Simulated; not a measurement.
**Cu3F: one candidate structure**

Where does Cu3F go from the start given, anti-ReO3 type (Pm-3m, No. 221)?

Method: DFT PBE, scalar-relativistic, plane waves, PAW.

## Step 1: The structure to begin with

Symmetry: Pm-3m, No. 221, cubic system. The conventional cell has a = 3.954 Å, b = 3.954 Å, c = 3.954 Å, α = 90.00°, β = 90.00°, γ = 90.00°. Around Cu (site symmetry 4/mmm) lie 2 F at 1.98 Å. Around F (site symmetry m-3m) lie 6 Cu at 1.98 Å.

Structure file:

```
Cu F
1.0
     3.95428    0.00000    0.00000
     0.00000    3.95428    0.00000
     0.00000    0.00000    3.95428
Cu F
3 1
Direct
  0.50000 0.00000 0.00000
  0.00000 0.50000 0.00000
  0.00000 0.00000 0.50000
  0.00000 0.00000 0.00000
```

## Step 2: Quick check of gap, pressure and forces

input.yaml

```yaml
crystal:
  lattice:
    - [3.95428153, 0.0, 0.0]
    - [0.0, 3.95428153, 0.0]
    - [0.0, 0.0, 3.95428153]
  atoms:
    - { symbol: Cu, position: [0.5, 0.0, 0.0], spin: 1.0 }
    - { symbol: Cu, position: [0.0, 0.5, 0.0], spin: 1.0 }
    - { symbol: Cu, position: [0.0, 0.0, 0.5], spin: 1.0 }
    - { symbol: F, position: [0.0, 0.0, 0.0] }
basis:
  ecutwfc: 420
kpoints:
  mp_grid: { grid: [4, 4, 4] }
hamiltonian:
  xc: pbe
scf:
  occupations: { method: gaussian, width: 0.1 }
  lower_state_search: "off"
output:
  forces: true
  stress: true
  eigenvalues: true
  populations: true
magnetization:
  spin_polarized: true
```

Command:

```bash
$ dft run input.yaml --threads 1 --pin off --max-ram 2560MiB --backend cpu --events-out ev --progress --plain --runs-dir out
```

What it wrote, shortened:

```text
[...]
SCF converged after 19 iterations
Magnetization: -0.0000 μB (32.0000 up, 32.0000 down)
Absolute magnetization: 0.0000 μB (∫|ρ↑−ρ↓|, with the PAW one-centre terms)
Spin contamination: 0.0000 ħ² per cell (⟨S²⟩ above its minimum at these occupations)
Per-site moments (μB) at R_I (Å): [(-2.705638566525868e-6, 0.8155705655625), (-2.7056385663031466e-6, 0.8155705655625), (-2.7056385667166974e-6, 0.8155705655625), (-3.3922788733810713e-6, 0.8155705655625)]
Free energy (F): -20678.647527 eV
[...]
E sigma→0 (E₀):  -20678.637444 eV
Entropy (-TS):   -0.020166 eV (-5.041 meV/atom)
Fermi energy:    10.041749 eV
[...]
--- Forces (eV/Å), atoms counted from 1 ---
  atom   1  Cu     0.00000000    -0.00000000     0.00000000
  atom   2  Cu     0.00000000     0.00000000     0.00000000
  atom   3  Cu     0.00000000     0.00000000     0.00000000
  atom   4  F     -0.00000000     0.00000000    -0.00000000
[...]
--- Stress (GPa, compression-positive) ---
       13.822434       0.000000       0.000000
        0.000000      13.822434       0.000000
        0.000000      -0.000000      13.822434
  P = ⅓ Tr σ = 13.8224 GPa (138.224 kbar)
--- Band table (eV; the first three rows and the last of 20) ---
[...]
--- Löwdin populations: 4 sites ---
  site symbol       q [e]    m [muB]
     0     Cu     18.7030    -0.0000
     1     Cu     18.7030    -0.0000
     2     Cu     18.7030    -0.0000
     3      F      7.5820    -0.0000
  spilling = 0.004828 (of n_electrons = 64.000000)
```

Wall time 7.7 s (1 thread of Arm Neoverse V1, shared host); peak memory 0.32 GiB.

By site:

| atom | Löwdin electrons |
| --- | --- |
| Cu1 | 18.70 |
| Cu2 | 18.70 |
| Cu3 | 18.70 |
| F4 | 7.58 |

The Löwdin counts miss 0.31 of the 64 electrons, which the atomic orbitals do not span, so they are no charges.

From the probe: pressure 13.8 GPa, largest force 0.00 eV/Å, gap on this mesh none (metal). With stress or forces this large, a rough relaxation on a coarse mesh goes ahead of the careful one.

## Step 3: Coarse relaxation

input.yaml

```yaml
crystal:
  lattice:
    - [3.95428153, 0.0, 0.0]
    - [0.0, 3.95428153, 0.0]
    - [0.0, 0.0, 3.95428153]
  atoms:
    - { symbol: Cu, position: [0.5, 0.0, 0.0] }
    - { symbol: Cu, position: [0.0, 0.5, 0.0] }
    - { symbol: Cu, position: [0.0, 0.0, 0.5] }
    - { symbol: F, position: [0.0, 0.0, 0.0] }
basis:
  ecutwfc: 420
kpoints:
  mp_grid: { grid: [4, 4, 4] }
hamiltonian:
  xc: pbe
scf:
  occupations: { method: gaussian, width: 0.1 }
  lower_state_search: "off"
output:
  forces: true
  stress: true
  eigenvalues: true
relax:
  adjacent_minimum: "off"
  f_tol: 0.04
  max_steps: 70
  cell: { stress_tol: 0.4 }
```

Command:

```bash
$ dft run input.yaml --threads 1 --pin off --max-ram 2560MiB --backend cpu --events-out ev --progress --plain --runs-dir out
```

What it wrote:

```text
Warning: RAYON_NUM_THREADS=1 ignored (pool sized by the plan → 1); use --threads N
Engine: dft, aarch64-unknown-linux-gnu
Pseudopotentials: kind: paw
Pseudopotential: Cu, paw, valence charge 19, recommended cutoff 420 eV (normal), Cu.paw
Pseudopotential: F, paw, valence charge 7, recommended cutoff 420 eV (normal), F.paw
Functional definition: PBE
  parameter kappa = 0.804
  parameter beta = 0.06672455060314922
  exchange = pbe_x(kappa = kappa, mu = beta*pi^2/3)
  correlation = pbe_c(beta = beta)
Crystal: 4 atoms, lattice volume = 61.831 Å³
Basis set: ecut = 420 eV, 1213 PW (Γ), exchange–correlation on 54×54×54 points (8 copies of the dense FFT grid, shifted against one another)
Bands: 39, of which v1, the nominal top of the filled ones, is band 32 counted from 1 (31 counted from 0)
Symmetry: 48 space group operations
Space group: Pm-3m (ITA 221), of the structure as read, at distance tolerance 4.0e-5 Å
k-points: 10 of 64
Non-local potential: Cu, projectors of the file, l = 0: 3, l = 1: 2, l = 2: 3, l = 3: 1
Non-local potential: F, projectors of the file, l = 0: 2, l = 1: 2, l = 2: 1
PAW form: soft (Blöchl's): semilocal exchange-correlation on the pseudo side does not see the compensation charge
PAW one-centre angular grid: Cu, 590 points (default); XC on 64 Gauss nodes
PAW one-centre angular grid: F, 110 points (default); XC on 64 Gauss nodes
Initial density: superposition of atomic densities (neutral atoms: chi_scale 0, normalization atom), corrected by the library's trained network
Initial wavefunctions: pseudopotential atomic-orbital guess
Functional: x = pbe(κ = 0.804, μ = 0.2195149727645171), c = pbe(β = 0.06672455060314922)
SCF iter   1: F=—  HF=-20678.651716 eV  |F-HF|=—  |Δ(HF+E_count)|=         —  Δρ=9.27e-3  dr2=3.49e-2  ethr=1.77e-3  ⟨swp⟩=5.7  Hψ=1364  notcnv=0  defer=5
preconditioner: auto → LDOS  [metal: Δε(μ)=0.009 eV  Ē_g=10.091 eV  σ=0.100 eV  W_gap=0.05  n_scr=18 (ndim 8)  ℏωp=29.9 eV  f_vac=0.134  D(μ)=4.08/eV (n_scr^D=32)  β→1.0]
SCF iter   2: F=—  HF=-20678.656375 eV  |F-HF|=—  |Δ(HF+E_count)|=   4.66e-3  Δρ=1.18e-2  dr2=4.94e-2  ethr=5.46e-5  ⟨swp⟩=2.9  Hψ=823  notcnv=0  defer=21
SCF iter   3: F=—  HF=-20678.651032 eV  |F-HF|=—  |Δ(HF+E_count)|=   5.34e-3  Δρ=7.00e-3  dr2=1.74e-2  ethr=5.46e-5  ⟨swp⟩=2.0  Hψ=708  notcnv=0  defer=21
SCF iter   4: F=—  HF=-20678.647478 eV  |F-HF|=—  |Δ(HF+E_count)|=   3.55e-3  Δρ=2.84e-3  dr2=3.11e-3  ethr=2.72e-5  ⟨swp⟩=2.1  Hψ=524  notcnv=0  defer=17
SCF iter   5: F=—  HF=-20678.646824 eV  |F-HF|=—  |Δ(HF+E_count)|=   6.55e-4  Δρ=6.55e-4  dr2=2.16e-4  ethr=4.86e-6  ⟨swp⟩=2.0  Hψ=514  notcnv=0  defer=17
SCF iter   6: F=—  HF=-20678.646778 eV  |F-HF|=—  |Δ(HF+E_count)|=   4.55e-5  Δρ=1.31e-4  dr2=9.45e-6  ethr=3.38e-7  ⟨swp⟩=2.1  Hψ=557  notcnv=0  defer=16
SCF iter   7: F=—  HF=-20678.647527 eV  |F-HF|=—  |Δ(HF+E_count)|=   7.49e-4  Δρ=5.03e-5  dr2=8.47e-7  ethr=1.48e-8  ⟨swp⟩=2.0  Hψ=657  notcnv=0  defer=16
SCF iter   8: F=-20678.647527 eV  HF=-20678.647527 eV  |F-HF|=8.33e-8  |Δ(HF+E_count)|=   1.08e-7  Δρ=1.32e-5  dr2=7.99e-8  ethr=1.56e-10  ⟨swp⟩=7.2  Hψ=1724  notcnv=0
SCF 1 converged in 8 iterations: F = -20678.647527 eV  dr2 = 7.99e-8
relax step   1: F+E_penalty+E_count = -20678.64752701 eV  Δ(F+E_penalty+E_count) = +0.000e0 eV  max|allowed force component| = 4.608e-28 eV/Å  Δτ_max = 0.0000 Å  P = +13.824 GPa  Ω = 61.831 Å³  (8 SCF iters, dr2 threshold 1.00e-7 eV, accepted)
Crystal: 4 atoms, lattice volume = 66.220 Å³
Basis set: ecut = 420 eV, 1309 PW (Γ), exchange–correlation on 54×54×54 points (8 copies of the dense FFT grid, shifted against one another)
Initial density: handed on by an earlier stage of this run
Initial wavefunctions: those handed on with the density
iter 1 solved again at ethr=1.84e-4 eV; its pass at ethr=3.10e-3 eV (dr2=1.18e-1 eV) is discarded
SCF iter   1: F=—  HF=-20678.960639 eV  |F-HF|=—  |Δ(HF+E_count)|=         —  Δρ=1.23e-2  dr2=1.19e-1  ethr=1.84e-4  ⟨swp⟩=1.3  Hψ=1718  notcnv=0
preconditioner: auto → LDOS  [metal: Δε(μ)=0.107 eV  Ē_g=9.777 eV  σ=0.100 eV  W_gap=0.46  n_scr=26 (ndim 8)  ℏωp=28.9 eV  f_vac=0.141  D(μ)=3.21/eV (n_scr^D=26)  β→1.0]
SCF iter   2: F=—  HF=-20678.946832 eV  |F-HF|=—  |Δ(HF+E_count)|=   1.38e-2  Δρ=1.67e-2  dr2=1.03e-1  ethr=1.84e-4  ⟨swp⟩=2.0  Hψ=620  notcnv=0
SCF iter   3: F=—  HF=-20678.934129 eV  |F-HF|=—  |Δ(HF+E_count)|=   1.27e-2  Δρ=6.55e-3  dr2=2.87e-2  ethr=1.62e-4  ⟨swp⟩=2.0  Hψ=637  notcnv=0  defer=9
SCF iter   4: F=—  HF=-20678.930192 eV  |F-HF|=—  |Δ(HF+E_count)|=   3.94e-3  Δρ=4.85e-3  dr2=1.32e-2  ethr=4.49e-5  ⟨swp⟩=2.2  Hψ=569  notcnv=0  defer=9
SCF iter   5: F=—  HF=-20678.927727 eV  |F-HF|=—  |Δ(HF+E_count)|=   2.46e-3  Δρ=2.47e-3  dr2=2.79e-3  ethr=2.07e-5  ⟨swp⟩=1.8  Hψ=504  notcnv=0  defer=9
SCF iter   6: F=—  HF=-20678.927097 eV  |F-HF|=—  |Δ(HF+E_count)|=   6.31e-4  Δρ=3.33e-4  dr2=6.43e-5  ethr=4.36e-6  ⟨swp⟩=2.1  Hψ=566  notcnv=0  defer=9
SCF iter   7: F=—  HF=-20678.927995 eV  |F-HF|=—  |Δ(HF+E_count)|=   8.98e-4  Δρ=7.22e-5  dr2=2.39e-6  ethr=1.01e-7  ⟨swp⟩=2.0  Hψ=583  notcnv=0  defer=9
SCF iter   8: F=-20678.927996 eV  HF=-20678.927996 eV  |F-HF|=1.22e-7  |Δ(HF+E_count)|=   1.44e-6  Δρ=1.23e-5  dr2=7.25e-8  ethr=6.25e-10  ⟨swp⟩=7.1  Hψ=1710  notcnv=0
SCF 2 converged in 8 iterations: F = -20678.927996 eV  dr2 = 7.25e-8
relax step   2: F+E_penalty+E_count = -20678.92799613 eV  Δ(F+E_penalty+E_count) = -2.805e-1 eV  max|allowed force component| = 1.959e-29 eV/Å  Δτ_max = 0.0000 Å  P = +7.518 GPa  Ω = 66.220 Å³  energy of the carried Pulay correction = -7.389e-3 eV  (8 SCF iters, dr2 threshold 4.00e-7 eV, accepted)
Crystal: 4 atoms, lattice volume = 72.333 Å³
Basis set: ecut = 420 eV, 1365 PW (Γ), exchange–correlation on 54×54×54 points (8 copies of the dense FFT grid, shifted against one another)
iter 1 solved again at ethr=2.31e-4 eV; its pass at ethr=3.10e-3 eV (dr2=1.48e-1 eV) is discarded
SCF iter   1: F=—  HF=-20679.117992 eV  |F-HF|=—  |Δ(HF+E_count)|=         —  Δρ=1.29e-2  dr2=1.52e-1  ethr=2.31e-4  ⟨swp⟩=1.3  Hψ=1772  notcnv=0
preconditioner: auto → LDOS  [metal: Δε(μ)=0.063 eV  Ē_g=9.259 eV  σ=0.100 eV  W_gap=0.32  n_scr=26 (ndim 8)  ℏωp=27.6 eV  f_vac=0.156  D(μ)=3.06/eV (n_scr^D=26)  β→1.0]
SCF iter   2: F=—  HF=-20679.105426 eV  |F-HF|=—  |Δ(HF+E_count)|=   1.26e-2  Δρ=1.96e-2  dr2=1.58e-1  ethr=2.31e-4  ⟨swp⟩=2.0  Hψ=620  notcnv=0
SCF iter   3: F=—  HF=-20679.083514 eV  |F-HF|=—  |Δ(HF+E_count)|=   2.19e-2  Δρ=6.99e-3  dr2=3.72e-2  ethr=2.31e-4  ⟨swp⟩=2.0  Hψ=636  notcnv=0  defer=8
SCF iter   4: F=—  HF=-20679.077806 eV  |F-HF|=—  |Δ(HF+E_count)|=   5.71e-3  Δρ=4.95e-3  dr2=1.47e-2  ethr=5.82e-5  ⟨swp⟩=1.5  Hψ=423  notcnv=0  defer=8
SCF iter   5: F=—  HF=-20679.075014 eV  |F-HF|=—  |Δ(HF+E_count)|=   2.79e-3  Δρ=2.26e-3  dr2=2.41e-3  ethr=2.29e-5  ⟨swp⟩=1.9  Hψ=536  notcnv=0  defer=8
SCF iter   6: F=—  HF=-20679.074632 eV  |F-HF|=—  |Δ(HF+E_count)|=   3.83e-4  Δρ=2.83e-4  dr2=5.61e-5  ethr=3.77e-6  ⟨swp⟩=2.3  Hψ=571  notcnv=0  defer=10
SCF iter   7: F=—  HF=-20679.075506 eV  |F-HF|=—  |Δ(HF+E_count)|=   8.75e-4  Δρ=3.94e-5  dr2=5.75e-7  ethr=8.77e-8  ⟨swp⟩=2.0  Hψ=574  notcnv=0  defer=10
SCF iter   8: F=-20679.075507 eV  HF=-20679.075507 eV  |F-HF|=1.74e-7  |Δ(HF+E_count)|=   6.25e-7  Δρ=1.82e-5  dr2=1.96e-7  ethr=6.25e-10  ⟨swp⟩=7.8  Hψ=1732  notcnv=0
SCF 3 converged in 8 iterations: F = -20679.075507 eV  dr2 = 1.96e-7
relax step   3: F+E_penalty+E_count = -20679.07550698 eV  Δ(F+E_penalty+E_count) = -1.475e-1 eV  max|allowed force component| = 1.446e-29 eV/Å  Δτ_max = 0.0000 Å  P = +1.068 GPa  Ω = 72.333 Å³  energy of the carried Pulay correction = -1.688e-2 eV  (8 SCF iters, dr2 threshold 4.00e-7 eV, accepted)
[... 11 lines left out ...]
relax step   4: F+E_penalty+E_count = -20679.07789730 eV  Δ(F+E_penalty+E_count) = -2.390e-3 eV  max|allowed force component| = 4.155e-29 eV/Å  Δτ_max = 0.0000 Å  P = +0.091 GPa  Ω = 73.456 Å³  energy of the carried Pulay correction = -1.853e-2 eV  (7 SCF iters, dr2 threshold 4.00e-7 eV, accepted)
[... 14 lines left out ...]
relax step   5: F+E_penalty+E_count = -20679.12528469 eV  Δ(F+E_penalty+E_count) = -4.739e-2 eV  max|allowed force component| = 3.931e-29 eV/Å  Δτ_max = 0.0000 Å  P = +1.123 GPa  Ω = 73.456 Å³  stress off target by 1.12e0 GPa  SCF on the basis re-selected at this cell (its energy is not comparable with the rows above)  (9 SCF iters)
[... 13 lines left out ...]
relax step   6: F+E_penalty+E_count = -20679.12875281 eV  Δ(F+E_penalty+E_count) = -3.468e-3 eV  max|allowed force component| = 1.180e-29 eV/Å  Δτ_max = 0.0000 Å  P = +0.262 GPa  Ω = 74.781 Å³  energy of the carried Pulay correction = -2.200e-3 eV  (7 SCF iters, dr2 threshold 4.00e-7 eV, accepted)
iter 1 solved again at ethr=5.70e-8 eV; its pass at ethr=3.10e-3 eV (dr2=3.65e-5 eV) is discarded
SCF iter   1: F=—  HF=-20679.125870 eV  |F-HF|=—  |Δ(HF+E_count)|=         —  Δρ=4.81e-4  dr2=8.47e-6  ethr=5.70e-8  ⟨swp⟩=3.0  Hψ=2391  notcnv=0
preconditioner: auto → LDOS  [metal: Δε(μ)=0.040 eV  Ē_g=8.871 eV  σ=0.100 eV  W_gap=0.22  n_scr=26 (ndim 8)  ℏωp=27.2 eV  f_vac=0.183  D(μ)=3.26/eV (n_scr^D=26)  β→1.0]
SCF iter   2: F=—  HF=-20679.130634 eV  |F-HF|=—  |Δ(HF+E_count)|=   4.76e-3  Δρ=6.11e-5  dr2=1.44e-6  ethr=1.32e-8  ⟨swp⟩=2.7  Hψ=628  notcnv=0
SCF iter   3: F=—  HF=-20679.130640 eV  |F-HF|=—  |Δ(HF+E_count)|=   5.99e-6  Δρ=9.80e-5  dr2=4.53e-6  ethr=2.25e-9  ⟨swp⟩=2.0  Hψ=710  notcnv=0  recentre
SCF iter   4: F=—  HF=-20679.130632 eV  |F-HF|=—  |Δ(HF+E_count)|=   8.73e-6  Δρ=2.56e-5  dr2=2.70e-7  ethr=2.25e-9  ⟨swp⟩=3.0  Hψ=743  notcnv=0
SCF iter   5: F=—  HF=-20679.130640 eV  |F-HF|=—  |Δ(HF+E_count)|=   8.95e-6  Δρ=9.53e-6  dr2=4.99e-8  ethr=4.22e-10  ⟨swp⟩=2.1  Hψ=548  notcnv=0
SCF iter   6: F=—  HF=-20679.130641 eV  |F-HF|=—  |Δ(HF+E_count)|=   1.00e-7  Δρ=6.53e-6  dr2=2.56e-8  ethr=7.79e-11  ⟨swp⟩=2.0  Hψ=477  notcnv=0
SCF iter   7: F=—  HF=-20679.130641 eV  |F-HF|=—  |Δ(HF+E_count)|=   3.86e-9  Δρ=2.28e-6  dr2=3.17e-9  ethr=4.00e-11  ⟨swp⟩=2.1  Hψ=538  notcnv=0
SCF iter   8: F=-20679.130641 eV  HF=-20679.130641 eV  |F-HF|=1.67e-10  |Δ(HF+E_count)|=  9.06e-10  Δρ=4.00e-7  dr2=1.46e-10  ethr=4.00e-12  ⟨swp⟩=4.0  Hψ=1216  notcnv=0
SCF 7 converged in 8 iterations: F = -20679.130641 eV  dr2 = 1.46e-10
relax step   7: F+E_penalty+E_count = -20679.13064058 eV  Δ(F+E_penalty+E_count) = -1.888e-3 eV  max|allowed force component| = 4.306e-30 eV/Å  Δτ_max = 0.0000 Å  P = +0.255 GPa  Ω = 74.781 Å³  stress off target by 2.55e-1 GPa  SCF on the basis re-selected at this cell (its energy is not comparable with the rows above)  (8 SCF iters)
basis re-selected at this cell: Δ(F+E_penalty+E_count) = -1.888e-3 eV, ΔP = -0.007 GPa vs the last step (what re-selecting the basis moved, of the pressure what is left beyond the Pulay correction that the steps carried, after the strain that the cell walked since its last selection, with what the two solves' SCF thresholds leave and, on support functions, any second-order correction that the steps lacked; it is no measure of the basis error at this ecutwfc). This SCF's stress stands 2.55e-1 GPa from its target on what of the cell is left free (relax.cell.stress_tol is 4.00e-1 GPa) and its largest allowed force component is 4.31e-30 eV/Å (relax.f_tol is 4.00e-2 eV/Å): within both
SCF converged after 8 iterations
Free energy (F): -20679.130641 eV
Harris-Foulkes:  -20679.130641 eV  (|F-HF|=1.67e-10)
Internal energy: -20679.114278 eV  (E = F + TS)
E sigma→0 (E₀):  -20679.122460 eV
Entropy (-TS):   -0.016362 eV (-4.091 meV/atom)
Fermi energy:    7.454399 eV
--- Per-component energies (eV) ---
  E_band       = -1613.756350
  E_kinetic    = 1104.017601
  E_local      = -17378.892856  (includes V_loc(G=0)·N_el)
  E_nonlocal   = 1285.260314
  E_hartree    = 7650.485453
  E_xc         = -337.995128
  E_vxc        = -434.766588  (∫ρ·V_xc dr)
  E_paw        = -5226.164204  (= ΣΔE_a)
  E_vpaw       = -1490.348091  (= ΣTr[D̂ρ^β])
  E_aug_tail   = 0.002583  (compensation charges beyond the density's cutoff)
  E_ewald      = -7775.828042
  E_smearing   = -0.016362  (= −TS)
  E_closure    = -0.000000  (closes the sum)
  Σ components = -20679.130641   (vs F -20679.130641, Δ=0.00e0)
--- Forces (eV/Å), atoms counted from 1 ---
  atom   1  Cu    -0.00000000    -0.00000000    -0.00000000
  atom   2  Cu     0.00000000    -0.00000000    -0.00000000
  atom   3  Cu     0.00000000     0.00000000     0.00000000
  atom   4  F      0.00000000    -0.00000000     0.00000000
  max |Σ_I F_I| component: 8.61e-30 eV/Å
--- Stress (GPa, compression-positive) ---
        0.255162      -0.000000      -0.000000
       -0.000000       0.255162      -0.000000
       -0.000000      -0.000000       0.255162
  P = ⅓ Tr σ = 0.2552 GPa (2.552 kbar)
--- Band table (eV; the first three rows and the last of 10) ---
  k-point 0: bands = ["-104.4820", "-104.4807", "-104.4807", "-61.9295", "-61.9295", "-61.9295", "-61.8776", "-61.8776", "-61.8776", "-61.8769", "-61.8769", "-61.8769", "-18.9056", "-0.6288", "-0.6288", "-0.6288", "2.6801", "4.5726", "4.5726", "4.5726", "4.7484", "4.7484", "5.4757", "5.4757", "5.4757", "5.5037", "5.5037", "5.5592", "5.8327", "5.8692", "5.8692", "5.8692", "10.9890", "10.9890", "11.4221", "11.4221", "11.4221", "16.3316", "17.2094"]
  k-point 1: bands = ["-104.4819", "-104.4809", "-104.4808", "-61.9294", "-61.9294", "-61.9293", "-61.8779", "-61.8776", "-61.8776", "-61.8771", "-61.8771", "-61.8770", "-18.8873", "-1.0434", "-0.6575", "-0.6575", "3.2627", "4.6115", "4.7340", "4.7340", "4.7512", "4.9154", "5.4375", "5.4585", "5.4585", "5.5059", "5.5121", "5.7229", "5.7229", "5.7381", "5.8275", "5.8693", "8.4800", "11.2896", "11.9605", "11.9605", "13.8097", "15.1833", "15.6324"]
  k-point 2: bands = ["-104.4816", "-104.4812", "-104.4808", "-61.9292", "-61.9292", "-61.9290", "-61.8782", "-61.8776", "-61.8776", "-61.8773", "-61.8773", "-61.8770", "-18.8689", "-1.3900", "-0.6856", "-0.6856", "4.2117", "4.6367", "4.6544", "4.9569", "4.9569", "5.1588", "5.3726", "5.3953", "5.4628", "5.4628", "5.4891", "5.4958", "5.4958", "5.5883", "5.8238", "5.8695", "7.3806", "11.8729", "13.4014", "13.4014", "13.5105", "13.5105", "13.5840"]
  k-point 9: bands = ["-104.4812", "-104.4812", "-104.4812", "-61.9391", "-61.9239", "-61.9239", "-61.8821", "-61.8821", "-61.8821", "-61.8731", "-61.8731", "-61.8731", "-18.7960", "-1.4275", "-1.4275", "-1.4275", "4.6946", "4.9843", "4.9843", "4.9843", "5.0953", "5.0953", "5.0953", "5.5915", "5.5915", "5.8140", "5.8140", "5.8140", "6.1855", "6.1855", "6.1855", "8.4148", "8.4148", "8.4148", "10.3227", "10.3227", "10.3227", "11.7762", "12.8930"]
--- Relaxed structure (5 steps of the walk, 5 accepted, 2 SCFs on fresh bases) ---
  F+E_penalty+E_count = -20679.13064058 eV   max|allowed force component| = 4.306e-30 eV/Å   (the final SCF, on the basis selected at the relaxed cell)
  cell:  # Å, volume = 74.7813 Å³
    - [4.213060150537514, 8.425943506694157e-34, -8.345696425678021e-34]
    - [2.0543252740130515e-33, 4.213060150537514, -9.629649721936178e-35]
    - [-1.2839532962581567e-34, -9.629649721936178e-35, 4.213060150537514]
  atoms:
    - { symbol: Cu, position: [0.5, 1.0552734248135956e-34, -3.246995153264305e-35] }
    - { symbol: Cu, position: [-7.305739094782646e-35, 0.5, -3.246995153275749e-35] }
    - { symbol: Cu, position: [5.682241518302994e-35, -1.2176231824773342e-34, 0.5] }
    - { symbol: F, position: [1.8670222131440923e-34, -8.929236671495292e-35, -3.246995153270119e-35] }
```

Wall time 15 s (1 thread of Arm Neoverse V1, shared host); peak memory 0.33 GiB.

Relaxation path:

```
step  energy from step 1 (eV/cell)  largest force component (eV/Å)  pressure (GPa)  volume (Å³)
   1                        0.0000                          0.0000           13.82        61.83
   2                       -0.2805                          0.0000            7.52        66.22
   3                       -0.4280                          0.0000            1.07        72.33
   4                       -0.4304                          0.0000            0.09        73.46
   5                       -0.4778                          0.0000            1.12        73.46
   6                       -0.4812                          0.0000            0.26        74.78
   7                       -0.4831                          0.0000            0.26        74.78
```

Step 1 is the start. Steps 5, 7 each repeat the geometry before them on a plane-wave basis chosen anew, so the energy can jump there without any move.

|  | before | after | change |
| --- | --- | --- | --- |
| a (Å) | 3.954 | 4.213 | +6.5 % |
| b (Å) | 3.954 | 4.213 | +6.5 % |
| c (Å) | 3.954 | 4.213 | +6.5 % |
| volume (Å³/atom) | 15.46 | 18.70 | +20.9 % |
| shortest distance (Å) | 1.977 | 2.107 | +6.5 % |
| space group (0.01 Å) | Pm-3m | Pm-3m | same |

Forces and stress were held to the start's 48 operations: a distortion of lower symmetry was not tested.

[end of part 1 of 3]
